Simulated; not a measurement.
# Ba3P: a trial structure relaxed, part 3 of 3

Where does Ba3P go from the start given, Na3As type (P6_3/mmc, No. 194)?

DFT PBE, scalar-relativistic, plane waves, PAW.

**5. The relaxation**


Contents of input.yaml:

```yaml
crystal:
  lattice:
    - [5.7616820879, 0.0, 0.0]
    - [-2.8808410439, 4.9897630566, 0.0]
    - [0.0, 0.0, 10.7387011533]
  atoms:
    - { symbol: Ba, position: [0.0, 0.0, 0.25] }
    - { symbol: Ba, position: [0.0, 0.0, 0.75] }
    - { symbol: Ba, position: [0.3333333333, 0.6666666667, 0.5491051092] }
    - { symbol: Ba, position: [0.6666666667, 0.3333333333, 0.0491051092] }
    - { symbol: Ba, position: [0.3333333333, 0.6666666667, 0.9508948908] }
    - { symbol: Ba, position: [0.6666666667, 0.3333333333, 0.4508948908] }
    - { symbol: P, position: [0.3333333333, 0.6666666667, 0.25] }
    - { symbol: P, position: [0.6666666667, 0.3333333333, 0.75] }
basis:
  ecutwfc: 420
kpoints:
  mp_grid: { grid: [6, 6, 4] }
hamiltonian:
  xc: pbe
scf:
  occupations: { method: gaussian, width: 0.1 }
output:
  forces: true
  stress: true
  eigenvalues: true
relax:
  adjacent_minimum: "off"
  f_tol: 0.01
  max_steps: 80
  cell: { stress_tol: 0.05 }
```

Run with:

```
$ dft run input.yaml --threads 1 --pin off --max-ram 2560MiB --backend cpu --events-out ev --progress --plain --runs-dir out
```

Standard output:

```text
Warning: RAYON_NUM_THREADS=1 ignored (pool sized by the plan → 1); use --threads N
Engine: dft, aarch64-unknown-linux-gnu
Pseudopotentials: kind: paw
Pseudopotential: Ba, paw, valence charge 10, recommended cutoff 420 eV (normal), Ba.paw
Pseudopotential: P, paw, valence charge 5, recommended cutoff 420 eV (normal), P.paw
Functional definition: PBE
  parameter kappa = 0.804
  parameter beta = 0.06672455060314922
  exchange = pbe_x(kappa = kappa, mu = beta*pi^2/3)
  correlation = pbe_c(beta = beta)
Crystal: 8 atoms, lattice volume = 308.732 Å³
Basis set: ecut = 420 eV, 6083 PW (Γ), exchange–correlation on 80×80×144 points (8 copies of the dense FFT grid, shifted against one another)
Bands: 43, of which v1, the nominal top of the filled ones, is band 35 counted from 1 (34 counted from 0)
Symmetry: 24 space group operations
Space group: P63/mmc (ITA 194), of the structure as read, at distance tolerance 6.8e-5 Å
k-points: 21 of 144
Non-local potential: Ba, projectors of the file, l = 0: 3, l = 1: 2, l = 2: 2, l = 3: 2
Non-local potential: P, projectors of the file, l = 0: 2, l = 1: 2, l = 2: 2
PAW form: soft (Blöchl's): semilocal exchange-correlation on the pseudo side does not see the compensation charge
PAW one-centre angular grid: Ba, 194 points (default); XC on 64 Gauss nodes
PAW one-centre angular grid: P, 110 points (default); XC on 64 Gauss nodes
Initial density: superposition of atomic densities (neutral atoms: chi_scale 0, normalization atom), corrected by the library's trained network
Initial wavefunctions: pseudopotential atomic-orbital guess
Functional: x = pbe(κ = 0.804, μ = 0.2195149727645171), c = pbe(β = 0.06672455060314922)
SCF iter   1: F=—  HF=-37211.546648 eV  |F-HF|=—  |Δ(HF+E_count)|=         —  Δρ=2.87e-3  dr2=5.98e-2  ethr=1.77e-3  ⟨swp⟩=15.7  Hψ=6770  notcnv=0
preconditioner: auto → Kerker (q_TF=auto, 2.130 Å⁻¹)  [metal: Δε(μ)=0.043 eV  Ē_g=10.584 eV  σ=0.100 eV  W_gap=0.24  n_scr=36 (ndim 8)  ℏωp=16.1 eV  f_vac=0.000  D(μ)=8.71/eV (n_scr^D=66)]
SCF iter   2: F=—  HF=-37211.540691 eV  |F-HF|=—  |Δ(HF+E_count)|=   5.96e-3  Δρ=1.60e-3  dr2=1.79e-2  ethr=8.54e-5  ⟨swp⟩=2.1  Hψ=1256  notcnv=0  defer=2
SCF iter   3: F=—  HF=-37211.540839 eV  |F-HF|=—  |Δ(HF+E_count)|=   1.47e-4  Δρ=5.33e-4  dr2=2.42e-3  ethr=2.55e-5  ⟨swp⟩=2.2  Hψ=1260  notcnv=0  defer=4
SCF iter   4: F=—  HF=-37211.541126 eV  |F-HF|=—  |Δ(HF+E_count)|=   2.87e-4  Δρ=1.30e-4  dr2=1.96e-4  ethr=3.45e-6  ⟨swp⟩=3.1  Hψ=1817  notcnv=0  defer=4
SCF iter   5: F=—  HF=-37211.541099 eV  |F-HF|=—  |Δ(HF+E_count)|=   2.69e-5  Δρ=3.95e-5  dr2=1.29e-5  ethr=2.80e-7  ⟨swp⟩=2.0  Hψ=1455  notcnv=0  defer=4
SCF iter   6: F=—  HF=-37211.541211 eV  |F-HF|=—  |Δ(HF+E_count)|=   1.12e-4  Δρ=9.76e-6  dr2=5.13e-7  ethr=1.84e-8  ⟨swp⟩=2.6  Hψ=1679  notcnv=0  defer=6
SCF iter   7: F=-37211.541211 eV  HF=-37211.541211 eV  |F-HF|=8.58e-9  |Δ(HF+E_count)|=   1.41e-7  Δρ=2.48e-6  dr2=2.85e-8  ethr=1.43e-10  ⟨swp⟩=13.9  Hψ=5101  notcnv=0
SCF 1 converged in 7 iterations: F = -37211.541211 eV  dr2 = 2.85e-8
relax step   1: F+E_penalty+E_count = -37211.54121082 eV  Δ(F+E_penalty+E_count) = +0.000e0 eV  max|allowed force component| = 2.002e-3 eV/Å  Δτ_max = 0.0000 Å  P = +0.059 GPa  Ω = 308.732 Å³  (7 SCF iters, dr2 threshold 1.00e-7 eV, accepted)
Crystal: 8 atoms, lattice volume = 309.263 Å³
Basis set: ecut = 420 eV, 6095 PW (Γ), exchange–correlation on 80×80×144 points (8 copies of the dense FFT grid, shifted against one another)
Initial density: handed on by an earlier stage of this run
Initial wavefunctions: those handed on with the density
iter 1 solved again at ethr=3.00e-8 eV; its pass at ethr=3.10e-3 eV (dr2=2.10e-5 eV) is discarded
SCF iter   1: F=—  HF=-37211.541590 eV  |F-HF|=—  |Δ(HF+E_count)|=         —  Δρ=9.32e-5  dr2=4.08e-5  ethr=3.00e-8  ⟨swp⟩=5.2  Hψ=5754  notcnv=0
preconditioner: auto → Kerker (q_TF=auto, 2.130 Å⁻¹)  [metal: Δε(μ)=0.041 eV  Ē_g=10.605 eV  σ=0.100 eV  W_gap=0.23  n_scr=36 (ndim 8)  ℏωp=16.1 eV  f_vac=0.000  D(μ)=8.89/eV (n_scr^D=66)]
SCF iter   2: F=—  HF=-37211.541585 eV  |F-HF|=—  |Δ(HF+E_count)|=   4.51e-6  Δρ=5.69e-5  dr2=1.68e-5  ethr=3.00e-8  ⟨swp⟩=1.8  Hψ=1089  notcnv=0
SCF iter   3: F=—  HF=-37211.541581 eV  |F-HF|=—  |Δ(HF+E_count)|=   4.32e-6  Δρ=1.06e-5  dr2=3.70e-7  ethr=2.40e-8  ⟨swp⟩=2.1  Hψ=1521  notcnv=0
SCF iter   4: F=—  HF=-37211.541581 eV  |F-HF|=—  |Δ(HF+E_count)|=   1.30e-7  Δρ=2.48e-6  dr2=4.43e-8  ethr=5.28e-10  ⟨swp⟩=3.0  Hψ=1833  notcnv=0
SCF iter   5: F=-37211.541581 eV  HF=-37211.541581 eV  |F-HF|=7.93e-10  |Δ(HF+E_count)|=   1.08e-8  Δρ=7.52e-7  dr2=4.02e-9  ethr=3.52e-11  ⟨swp⟩=6.2  Hψ=3708  notcnv=0
SCF 2 converged in 5 iterations: F = -37211.541581 eV  dr2 = 4.02e-9
relax step   2: F+E_penalty+E_count = -37211.54158117 eV  Δ(F+E_penalty+E_count) = -3.704e-4 eV  max|allowed force component| = 6.509e-3 eV/Å  Δτ_max = 0.0003 Å  P = +0.033 GPa  Ω = 309.263 Å³  energy of the carried Pulay correction = -1.144e-5 eV  (5 SCF iters, dr2 threshold 2.47e-8 eV, accepted)
Crystal: 8 atoms, lattice volume = 310.277 Å³
Basis set: ecut = 420 eV, 6071 PW (Γ), exchange–correlation on 80×80×144 points (8 copies of the dense FFT grid, shifted against one another)
iter 1 solved again at ethr=8.94e-7 eV; its pass at ethr=3.10e-3 eV (dr2=6.26e-4 eV) is discarded
SCF iter   1: F=—  HF=-37211.542005 eV  |F-HF|=—  |Δ(HF+E_count)|=         —  Δρ=3.79e-4  dr2=8.92e-4  ethr=8.94e-7  ⟨swp⟩=3.4  Hψ=5068  notcnv=0
preconditioner: auto → Kerker (q_TF=auto, 2.129 Å⁻¹)  [metal: Δε(μ)=0.046 eV  Ē_g=10.604 eV  σ=0.100 eV  W_gap=0.25  n_scr=36 (ndim 8)  ℏωp=16.1 eV  f_vac=0.000  D(μ)=9.14/eV (n_scr^D=66)]
SCF iter   2: F=—  HF=-37211.541835 eV  |F-HF|=—  |Δ(HF+E_count)|=   1.71e-4  Δρ=2.09e-4  dr2=3.12e-4  ethr=8.94e-7  ⟨swp⟩=2.0  Hψ=1071  notcnv=0
SCF iter   3: F=—  HF=-37211.541736 eV  |F-HF|=—  |Δ(HF+E_count)|=   9.90e-5  Δρ=4.06e-5  dr2=1.90e-5  ethr=4.46e-7  ⟨swp⟩=2.1  Hψ=1159  notcnv=0
SCF iter   4: F=—  HF=-37211.541733 eV  |F-HF|=—  |Δ(HF+E_count)|=   2.23e-6  Δρ=1.39e-5  dr2=1.56e-6  ethr=2.72e-8  ⟨swp⟩=3.0  Hψ=1748  notcnv=0
SCF iter   5: F=—  HF=-37211.541837 eV  |F-HF|=—  |Δ(HF+E_count)|=   1.03e-4  Δρ=3.68e-6  dr2=1.25e-7  ethr=2.23e-9  ⟨swp⟩=2.5  Hψ=1656  notcnv=0
SCF iter   6: F=—  HF=-37211.541837 eV  |F-HF|=—  |Δ(HF+E_count)|=   8.02e-9  Δρ=1.18e-6  dr2=1.37e-8  ethr=1.79e-10  ⟨swp⟩=2.8  Hψ=1658  notcnv=0
SCF iter   7: F=-37211.541837 eV  HF=-37211.541837 eV  |F-HF|=2.18e-11  |Δ(HF+E_count)|=   1.80e-9  Δρ=3.07e-7  dr2=5.61e-10  ethr=1.24e-11  ⟨swp⟩=8.1  Hψ=4218  notcnv=0
SCF 3 converged in 7 iterations: F = -37211.541837 eV  dr2 = 5.61e-10
relax step   3: F+E_penalty+E_count = -37211.54183653 eV  Δ(F+E_penalty+E_count) = -2.554e-4 eV  max|allowed force component| = 9.064e-3 eV/Å  Δτ_max = 0.0070 Å  P = +0.027 GPa  Ω = 310.277 Å³  energy of the carried Pulay correction = -3.304e-5 eV  (7 SCF iters, dr2 threshold 8.69e-9 eV, accepted)
Crystal: 8 atoms, lattice volume = 310.671 Å³
iter 1 solved again at ethr=1.03e-7 eV; its pass at ethr=3.10e-3 eV (dr2=7.20e-5 eV) is discarded
SCF iter   1: F=—  HF=-37211.541814 eV  |F-HF|=—  |Δ(HF+E_count)|=         —  Δρ=1.13e-4  dr2=9.23e-5  ethr=1.03e-7  ⟨swp⟩=4.2  Hψ=4935  notcnv=0
preconditioner: auto → Kerker (q_TF=auto, 2.128 Å⁻¹)  [metal: Δε(μ)=0.043 eV  Ē_g=10.601 eV  σ=0.100 eV  W_gap=0.23  n_scr=36 (ndim 8)  ℏωp=16.0 eV  f_vac=0.000  D(μ)=9.09/eV (n_scr^D=66)]
SCF iter   2: F=—  HF=-37211.541805 eV  |F-HF|=—  |Δ(HF+E_count)|=   9.12e-6  Δρ=6.63e-5  dr2=3.85e-5  ethr=1.03e-7  ⟨swp⟩=1.9  Hψ=984  notcnv=0
SCF iter   3: F=—  HF=-37211.541793 eV  |F-HF|=—  |Δ(HF+E_count)|=   1.22e-5  Δρ=1.47e-5  dr2=2.82e-6  ethr=5.50e-8  ⟨swp⟩=2.0  Hψ=1148  notcnv=0
SCF iter   4: F=—  HF=-37211.541891 eV  |F-HF|=—  |Δ(HF+E_count)|=   9.84e-5  Δρ=6.11e-6  dr2=3.15e-7  ethr=4.04e-9  ⟨swp⟩=2.7  Hψ=1435  notcnv=0
SCF iter   5: F=—  HF=-37211.541891 eV  |F-HF|=—  |Δ(HF+E_count)|=   2.94e-8  Δρ=1.51e-6  dr2=1.87e-8  ethr=4.50e-10  ⟨swp⟩=2.2  Hψ=1576  notcnv=0
SCF iter   6: F=-37211.541891 eV  HF=-37211.541891 eV  |F-HF|=6.33e-10  |Δ(HF+E_count)|=  3.71e-10  Δρ=4.30e-7  dr2=1.74e-9  ethr=9.44e-12  ⟨swp⟩=8.1  Hψ=4432  notcnv=0
SCF 4 converged in 6 iterations: F = -37211.541891 eV  dr2 = 1.74e-9
relax step   4: F+E_penalty+E_count = -37211.54189111 eV  Δ(F+E_penalty+E_count) = -5.458e-5 eV  max|allowed force component| = 2.176e-3 eV/Å  Δτ_max = 0.0025 Å  P = -0.018 GPa  Ω = 310.671 Å³  energy of the carried Pulay correction = -4.192e-5 eV  (6 SCF iters, dr2 threshold 6.61e-9 eV, accepted)
Initial wavefunctions: pseudopotential atomic-orbital guess (no wavefunctions were taken with the density)
iter 1 solved again at ethr=1.01e-8 eV; its pass at ethr=3.10e-3 eV (dr2=7.10e-6 eV) is discarded
SCF iter   1: F=—  HF=-37211.541831 eV  |F-HF|=—  |Δ(HF+E_count)|=         —  Δρ=2.71e-6  dr2=3.60e-9  ethr=1.01e-8  ⟨swp⟩=7.4  Hψ=10471  notcnv=0
SCF iter   2: F=—  HF=-37211.541936 eV  |F-HF|=—  |Δ(HF+E_count)|=   1.05e-4  Δρ=1.44e-6  dr2=1.62e-9  ethr=5.15e-12  ⟨swp⟩=4.1  Hψ=2575  notcnv=0
SCF iter   3: F=—  HF=-37211.541936 eV  |F-HF|=—  |Δ(HF+E_count)|=   2.18e-8  Δρ=2.45e-7  dr2=3.38e-10  ethr=2.32e-12  ⟨swp⟩=2.6  Hψ=1485  notcnv=0
SCF iter   4: F=—  HF=-37211.541936 eV  |F-HF|=—  |Δ(HF+E_count)|=  2.18e-11  Δρ=1.51e-7  dr2=8.29e-11  ethr=1.00e-12  ⟨swp⟩=1.5  Hψ=929  notcnv=0
SCF iter   5: F=-37211.541936 eV  HF=-37211.541936 eV  |F-HF|=7.28e-12  |Δ(HF+E_count)|=  9.46e-11  Δρ=2.92e-8  dr2=4.95e-12  ethr=1.00e-12  ⟨swp⟩=8.1  Hψ=3801  notcnv=0
SCF 5 converged in 5 iterations: F = -37211.541936 eV  dr2 = 4.95e-12
relax step   5: F+E_penalty+E_count = -37211.54193629 eV  Δ(F+E_penalty+E_count) = -4.518e-5 eV  max|allowed force component| = 2.180e-3 eV/Å  Δτ_max = 0.0000 Å  P = -0.018 GPa  Ω = 310.671 Å³  stress off target by 2.41e-2 GPa  SCF on the basis re-selected at this cell (its energy is not comparable with the rows above)  (5 SCF iters)
basis re-selected at this cell: Δ(F+E_penalty+E_count) = -4.518e-5 eV, ΔP = +0.000 GPa vs the last step (what re-selecting the basis moved, of the pressure what is left beyond the Pulay correction that the steps carried, after the strain that the cell walked since its last selection, with what the two solves' SCF thresholds leave and, on support functions, any second-order correction that the steps lacked; it is no measure of the basis error at this ecutwfc). This SCF's stress stands 2.41e-2 GPa from its target on what of the cell is left free (relax.cell.stress_tol is 5.00e-2 GPa) and its largest allowed force component is 2.18e-3 eV/Å (relax.f_tol is 1.00e-2 eV/Å): within both
SCF converged after 5 iterations
Free energy (F): -37211.541936 eV
Harris-Foulkes:  -37211.541936 eV  (|F-HF|=7.28e-12)
Internal energy: -37211.496494 eV  (E = F + TS)
E sigma→0 (E₀):  -37211.519215 eV
Entropy (-TS):   -0.045442 eV (-5.680 meV/atom)
Fermi energy:    8.750676 eV
--- Per-component energies (eV) ---
  E_band       = -307.435673
  E_kinetic    = 1150.835077
  E_local      = -1879.544501  (includes V_loc(G=0)·N_el)
  E_nonlocal   = 410.759510
  E_hartree    = 587.903902
  E_xc         = -1130.955533
  E_vxc        = -935.446711  (∫ρ·V_xc dr)
  E_paw        = -32494.062734  (= ΣΔE_a)
  E_vpaw       = -229.846870  (= ΣTr[D̂ρ^β])
  E_aug_tail   = -0.000004  (compensation charges beyond the density's cutoff)
  E_ewald      = -3856.432211
  E_smearing   = -0.045442  (= −TS)
  E_closure    = -0.000000  (closes the sum)
  Σ components = -37211.541936   (vs F -37211.541936, Δ=0.00e0)
--- Forces (eV/Å), atoms counted from 1 ---
  atom   1  Ba     0.00000000    -0.00000000    -0.00000000
  atom   2  Ba    -0.00000000     0.00000000     0.00000000
  atom   3  Ba     0.00000000    -0.00000000    -0.00218005
  atom   4  Ba    -0.00000000     0.00000000    -0.00218005
  atom   5  Ba     0.00000000    -0.00000000     0.00218005
  atom   6  Ba    -0.00000000     0.00000000     0.00218005
  atom   7  P     -0.00000000     0.00000000     0.00000000
  atom   8  P      0.00000000    -0.00000000    -0.00000000
  max |Σ_I F_I| component: 9.25e-18 eV/Å
--- Stress (GPa, compression-positive) ---
       -0.014493       0.000000      -0.000000
       -0.000000      -0.014493      -0.000000
       -0.000000      -0.000000      -0.024056
  P = ⅓ Tr σ = -0.0177 GPa (-0.177 kbar)
--- Band table (eV; the first three rows and the last of 21) ---
  k-point 0: bands = ["-20.2900", "-20.2701", "-19.9736", "-19.9501", "-19.7539", "-19.7501", "-5.9551", "-5.9551", "-5.9122", "-5.9122", "-5.6204", "-5.4624", "-5.4326", "-5.2722", "-5.2722", "-5.2572", "-5.0625", "-5.0625", "-4.9590", "-4.9331", "-4.9331", "-4.8104", "-4.7572", "-4.7572", "-0.8626", "-0.5483", "5.9011", "5.9011", "6.2728", "6.4644", "6.4644", "6.8117", "7.0557", "8.4231", "8.4231", "8.5794", "8.6715", "9.1925", "9.1925", "9.3416", "9.6272", "9.6272", "9.9997"]
  k-point 1: bands = ["-20.2872", "-20.2732", "-19.9701", "-19.9535", "-19.7533", "-19.7506", "-5.9494", "-5.9494", "-5.9191", "-5.9191", "-5.6020", "-5.5019", "-5.3908", "-5.2784", "-5.2503", "-5.2503", "-5.1138", "-5.1138", "-4.9398", "-4.8862", "-4.8862", "-4.8349", "-4.7735", "-4.7735", "-0.8098", "-0.5873", "5.9673", "5.9673", "6.2309", "6.3590", "6.3590", "6.5295", "7.3454", "8.2679", "8.5355", "8.5355", "9.0042", "9.0552", "9.0552", "9.4710", "9.7025", "9.7025", "9.9938"]
  k-point 2: bands = ["-20.2803", "-20.2803", "-19.9616", "-19.9616", "-19.7519", "-19.7519", "-5.9348", "-5.9348", "-5.9348", "-5.9348", "-5.5558", "-5.5558", "-5.3309", "-5.3309", "-5.1915", "-5.1915", "-5.1915", "-5.1915", "-4.8900", "-4.8900", "-4.8198", "-4.8198", "-4.8198", "-4.8198", "-0.6917", "-0.6917", "6.1448", "6.1448", "6.1448", "6.1448", "6.2739", "6.2739", "7.7808", "7.7808", "8.7863", "8.7863", "8.7863", "8.7863", "9.4522", "9.4522", "9.8737", "9.8737", "9.8737"]
  k-point 20: bands = ["-20.1242", "-20.1242", "-20.1129", "-20.1129", "-19.7617", "-19.7617", "-6.1297", "-6.1297", "-5.8518", "-5.8518", "-5.7930", "-5.7930", "-5.3309", "-5.3309", "-5.1237", "-5.1237", "-4.9810", "-4.9810", "-4.9563", "-4.9563", "-4.8768", "-4.8768", "-4.6622", "-4.6622", "-0.4770", "-0.4770", "6.0728", "6.0728", "6.2035", "6.2035", "6.8127", "6.8127", "7.9681", "7.9681", "8.5862", "8.5862", "9.3614", "9.3614", "10.0117", "10.0117", "10.0997", "10.0997", "10.3823"]
--- Relaxed structure (4 steps of the walk, 4 accepted, 1 SCFs on fresh bases) ---
  F+E_penalty+E_count = -37211.54193629 eV   max|allowed force component| = 2.180e-3 eV/Å   (the final SCF, on the basis selected at the relaxed cell)
  cell:  # Å, volume = 310.6709 Å³
    - [5.784153544934606, -2.897993646341927e-11, 0.0]
    - [-2.892076772442205, 5.009223909317674, 0.0]
    - [0.0, 0.0, 10.722359061882074]
  atoms:
    - { symbol: Ba, position: [9.116913557902532e-34, 5.476037795000326e-34, 0.24999999999999994] }
    - { symbol: Ba, position: [-5.664654484569653e-34, -8.93374154215724e-34, 0.7499999999999999] }
    - { symbol: Ba, position: [0.33333333333333326, 0.6666666666666665, 0.5487216231831593] }
    - { symbol: Ba, position: [0.6666666666666665, 0.33333333333333326, 0.04872162318315939] }
    - { symbol: Ba, position: [0.33333333333333326, 0.6666666666666665, 0.9512783768168405] }
    - { symbol: Ba, position: [0.6666666666666665, 0.33333333333333326, 0.4512783768168405] }
    - { symbol: P, position: [0.33333333333333326, 0.6666666666666665, 0.24999999999999994] }
    - { symbol: P, position: [0.6666666666666665, 0.33333333333333326, 0.7499999999999999] }
```

It took 82 s on 1 thread of Arm Neoverse V2, shared host; peak memory 0.59 GiB.

Step by step:

| step | E - E(step 1) (eV/cell) | largest force component (eV/Å) | pressure (GPa) | volume (Å³) |
| --- | --- | --- | --- | --- |
| 1 | 0.0000 | 0.0020 | 0.06 | 308.73 |
| 2 | -0.0004 | 0.0065 | 0.03 | 309.26 |
| 3 | -0.0006 | 0.0091 | 0.03 | 310.28 |
| 4 | -0.0007 | 0.0022 | -0.02 | 310.67 |
| 5 | -0.0007 | 0.0022 | -0.02 | 310.67 |

Step 1 is the start. Step 5 repeats the geometry before it on a plane-wave basis chosen anew for that cell, so its energy need not be comparable with the rows above.

|  | before | after | change |
| --- | --- | --- | --- |
| a (Å) | 5.762 | 5.784 | +0.4 % |
| b (Å) | 5.762 | 5.784 | +0.4 % |
| c (Å) | 10.739 | 10.722 | -0.2 % |
| volume (Å³/atom) | 38.59 | 38.83 | +0.6 % |
| shortest distance (Å) | 3.212 | 3.203 | -0.3 % |
| space group (0.01 Å) | P6_3/mmc | P6_3/mmc | same |

The run keeps the 24 symmetry operations of the start, so it could not have lowered the symmetry.

**6. Changing settings: occupations.width 0.025**

Contents of input.yaml:

```yaml
crystal:
  lattice:
    - [5.7841535449, 0.0, 0.0]
    - [-2.8920767724, 5.0092239093, 0.0]
    - [0.0, 0.0, 10.7223590619]
  atoms:
    - { symbol: Ba, position: [0.0, 0.0, 0.25] }
    - { symbol: Ba, position: [0.0, 0.0, 0.75] }
    - { symbol: Ba, position: [0.3333333333, 0.6666666667, 0.5487216232] }
    - { symbol: Ba, position: [0.6666666667, 0.3333333333, 0.0487216232] }
    - { symbol: Ba, position: [0.3333333333, 0.6666666667, 0.9512783768] }
    - { symbol: Ba, position: [0.6666666667, 0.3333333333, 0.4512783768] }
    - { symbol: P, position: [0.3333333333, 0.6666666667, 0.25] }
    - { symbol: P, position: [0.6666666667, 0.3333333333, 0.75] }
basis:
  ecutwfc: 420
kpoints:
  mp_grid: { grid: [6, 6, 4] }
hamiltonian:
  xc: pbe
scf:
  occupations: { method: gaussian, width: 0.025 }
output:
  forces: true
  eigenvalues: true
  stress: true
```

Run with:

```
$ dft run input.yaml --threads 1 --pin off --max-ram 2560MiB --backend cpu --events-out ev --progress --plain --runs-dir out
```

Standard output (excerpt; [...] marks lines left out):

```text
Warning: RAYON_NUM_THREADS=1 ignored (pool sized by the plan → 1); use --threads N
[...]
Pseudopotentials: kind: paw
Pseudopotential: Ba, paw, valence charge 10, recommended cutoff 420 eV (normal), Ba.paw
Pseudopotential: P, paw, valence charge 5, recommended cutoff 420 eV (normal), P.paw
Functional definition: PBE
[...]
Crystal: 8 atoms, lattice volume = 310.671 Å³
[...]
  atom   5  Ba     0.00000000     0.00000000     0.00199984
  atom   6  Ba    -0.00000000    -0.00000000     0.00199984
  atom   7  P     -0.00000000    -0.00000000     0.00000000
  atom   8  P      0.00000000     0.00000000     0.00000000
[...]
--- Stress (GPa, compression-positive) ---
       -0.058616      -0.000000       0.000000
        0.000000      -0.058616       0.000000
        0.000000       0.000000       0.009066
  P = ⅓ Tr σ = -0.0361 GPa (-0.361 kbar)
--- Band table (eV; the first three rows and the last of 21) ---
[...]
```

Run time: 16 s. Hardware: 1 thread of Arm Neoverse V2, shared host; peak memory 0.57 GiB.

```
    run     ending        energy change  pressure (GPa)  gap (eV)  force (eV/Å)  cycles  time
 step 5  converged                    0             0.0      0.00          0.00       -  82 s
variant  converged  -0.6 meV/atom (σ→0)             0.0      0.00          0.00       7  16 s
```

Changing the smearing moves the energy by -0.6 meV/atom (σ→0 values).

**7. Results**

What follows sums up all 3 parts. Changes of volume or cell count from the first structure of part 1.

Formation energies count from the elements, computed with the same settings in runs not shown here.

| quantity | value |
| --- | --- |
| cell | a = 5.784 Å, b = 5.784 Å, c = 10.722 Å, α = 90.00°, β = 90.00°, γ = 120.00° |
| space group | P6_3/mmc (No. 194) |
| volume | 38.83 Å³/atom |
| gap on the mesh | none (metal) |
| formation energy from the elements | -0.367 eV/atom |

What this shows: The space group stayed P6_3/mmc, and from the first guess the volume went from 37.67 to 38.83 Å³/atom. With -0.37 eV/atom it lies under the elements, which doesn't yet make it stable against other compounds of them.
